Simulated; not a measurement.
# CaAlSiH: the cost of one run

Computed with an electronic-structure code (DFT PBE, scalar-relativistic, plane waves, PAW, unless a step's input says otherwise).

### Step 1. Starting point

It takes space group P3m1 (No. 156, trigonal). Conventional cell: a = 4.334 Å, b = 4.334 Å, c = 5.263 Å, α = 90.00°, β = 90.00°, γ = 120.00°. Around Ba (site symmetry 3m) lie 3 H at 2.60 Å. Al (site symmetry 3m) has 1 H at 1.74 Å as nearest neighbours. Si (site symmetry 3m) has 3 Al at 2.54 Å as nearest neighbours. H (site symmetry 3m) is surrounded by 1 Al at 1.74 Å.

Coordinates:

```
Ba Al Si H
1.0
     4.33423    0.00000    0.00000
    -2.16711    3.75355    0.00000
     0.00000    0.00000    5.26255
Ba Al Si H
1 1 1 1
Cartesian
  2.1671 3.7535 0.0023
  2.1671 1.2512 2.4484
  0.0000 2.5024 2.8539
  2.1671 1.2512 0.7100
```

The structure comes from the Materials Project (structure only).

### Step 2. One element swapped, cell strained: Ba → Ca, first probe

What differs from the listed cell: Ca takes all sites of Ba, and lengths are scaled by 0.951 as a first guess of the size; strain xx, yy, zz, yz, xz, xy = -0.9, -0.9, -6.9, +0.0, +0.0, +0.0 %; atoms moved by 0.15 Å root mean square, at most 0.17 Å.

The input, input.yaml:

```yaml
crystal:
  lattice:
    - [4.0863941239, 0.0, 0.0]
    - [-2.043197062, 3.5389211212, 0.0]
    - [0.0, 0.0, 4.6613407746]
  atoms:
    - { symbol: Ca, position: [0.0, 0.0, 0.0317046343] }
    - { symbol: Al, position: [0.66666667, 0.33333333, 0.4905758872] }
    - { symbol: Si, position: [0.33333333, 0.66666667, 0.5102050769] }
    - { symbol: H, position: [0.66666667, 0.33333333, 0.1104154016] }
basis:
  ecutwfc: 420
kpoints:
  mp_grid: { grid: [6, 6, 4] }
hamiltonian:
  xc: pbe
scf:
  occupations: { method: gaussian, width: 0.1 }
output:
  forces: true
  stress: true
  eigenvalues: true
```

On the command line:

```bash
$ dft run input.yaml --threads 1 --pin off --max-ram 1331MiB --backend cpu --events-out ev --progress --plain --runs-dir out
```

**Question.** How long does this run take on 1 thread of an Arm CPU, shared host, and how much memory does it need?

About 2.3 s, with a peak of 0.32 GiB.
